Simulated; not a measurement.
# NaAl3O: what a guessed cell relaxes into, part 3 of 4

Where does this trial cell of NaAl3O go when cell and atoms are let free?

DFT PBE, scalar-relativistic, plane waves, PAW. The steps go on from the part before.

### Step 5. Coarse relaxation, continued

The end of the coarse run is made exact in the group found at a tolerance of 0.06 Å and reduced to its primitive cell.

input.yaml

```yaml
crystal:
  lattice:
    - [2.9782731455, -4.1734363246, 0.0]
    - [2.9782731455, 4.1734363246, 0.0]
    - [0.0, 0.0, 3.6797784452]
  atoms:
    - { symbol: Na, position: [0.5, 0.5, 0.0] }
    - { symbol: Al, position: [0.0, 0.0, 0.0] }
    - { symbol: Al, position: [0.0, 0.5, 0.5] }
    - { symbol: Al, position: [0.5, 0.0, 0.5] }
    - { symbol: O, position: [0.0, 0.0, 0.5] }
basis:
  ecutwfc: 420
kpoints:
  mp_grid: { grid: [4, 4, 6] }
hamiltonian:
  xc: pbe
scf:
  occupations: { method: gaussian, width: 0.1 }
  lower_state_search: "off"
output:
  forces: true
  stress: true
  eigenvalues: true
relax:
  adjacent_minimum: "off"
  f_tol: 0.04
  max_steps: 70
  cell: { stress_tol: 0.4 }
```

Run with:

```console
> dft run input.yaml --threads 1 --pin off --max-ram 2560MiB --backend cpu --events-out ev --progress --plain --runs-dir out
```

Output (excerpt; [...] marks lines left out):

```text
[...]
relax step   6: F+E_penalty+E_count = -3665.16588210 eV  Δ(F+E_penalty+E_count) = -1.234e-2 eV  max|allowed force component| = 4.000e-29 eV/Å  Δτ_max = 0.0000 Å  P = +0.145 GPa  Ω = 95.942 Å³  stress off target by 3.04e-1 GPa  SCF on the basis re-selected at this cell (its energy is not [...]
SCF converged after 6 iterations
Free energy (F): -3665.165882 eV
[...]
E sigma→0 (E₀):  -3665.163132 eV
[...]
  atoms:
    - { symbol: Na, position: [0.49999999999999994, 0.49999999999999994, 1.0451258889396166e-34] }
    - { symbol: Al, position: [-1.5803665890042736e-34, 4.082954411727912e-35, -5.152041942848937e-36] }
    - { symbol: Al, position: [1.9708954828452495e-19, 0.49999999999999994, 0.49999999999999994] }
    - { symbol: Al, position: [0.49999999999999994, -1.970895482845228e-19, 0.49999999999999994] }
    - { symbol: O, position: [-1.4444474582904269e-34, 2.407412430484045e-35, 0.49999999999999994] }
```

Wall time 18 s (1 thread of Arm Neoverse V2, shared host); peak memory 0.36 GiB.

### Step 6. Spin check on a coarse mesh

input.yaml

```yaml
crystal:
  lattice:
    - [3.08084344, -4.4510082709, 0.0]
    - [3.08084344, 4.4510082709, 0.0]
    - [0.0, 0.0, 3.498251617]
  atoms:
    - { symbol: Na, position: [0.5, 0.5, 0.0] }
    - { symbol: Al, position: [0.0, 0.0, 0.0] }
    - { symbol: Al, position: [0.0, 0.5, 0.5] }
    - { symbol: Al, position: [0.5, 0.0, 0.5] }
    - { symbol: O, position: [0.0, 0.0, 0.5], spin: 1.0 }
basis:
  ecutwfc: 420
kpoints:
  mp_grid: { grid: [4, 4, 6] }
hamiltonian:
  xc: pbe
scf:
  occupations: { method: gaussian, width: 0.1 }
  lower_state_search: "off"
output:
  forces: true
  stress: true
  eigenvalues: true
  populations: true
magnetization:
  spin_polarized: true
```

Run with:

```console
> dft run input.yaml --threads 1 --pin off --max-ram 2560MiB --backend cpu --events-out ev --progress --plain --runs-dir out
```

Output (excerpt; [...] marks lines left out):

```text
[...]
SCF converged after 16 iterations
Magnetization: -0.0000 μB (12.0000 up, 12.0000 down)
Absolute magnetization: 0.0000 μB (∫|ρ↑−ρ↓|, with the PAW one-centre terms)
Spin contamination: 0.0000 ħ² per cell (⟨S²⟩ above its minimum at these occupations)
[...]
  k-point 0 ↑: bands = ["-46.9603", "-18.9236", "-18.8760", "-18.8606", "-15.2026", "-1.9261", "-1.7613", "-1.2010", "-0.8100", "1.9246", "3.9418", "5.4593", "6.1491", "6.7253", "6.7495", "9.4213", "11.6840", "11.7939"]
[...]
--- Löwdin populations: 5 sites ---
  site symbol       q [e]    m [muB]
     0     Na      8.3378     0.0000
     1     Al      2.2904    -0.0000
     2     Al      3.1934     0.0000
     3     Al      3.1934     0.0000
     4      O      6.8065    -0.0000
  spilling = 0.007440 (of n_electrons = 24.000000)
```

It took 12 s on 1 thread of Arm Neoverse V2, shared host; peak memory 0.37 GiB.

By site:

```tsv
atom	Löwdin electrons
Na1	8.34
Al2	2.29
Al3	3.19
Al4	3.19
O5	6.81
```

The Löwdin counts miss 0.18 of the 24 electrons, which the atomic orbitals do not span, so they are no charges.

The same cell is solved with trial moments on O. The largest site moment that stays is 0.00 μB and the cell's total 0.00 μB. The workflow keeps spin only above 0.25 μB on a site, so the next run goes without spin.

[end of part 3 of 4]
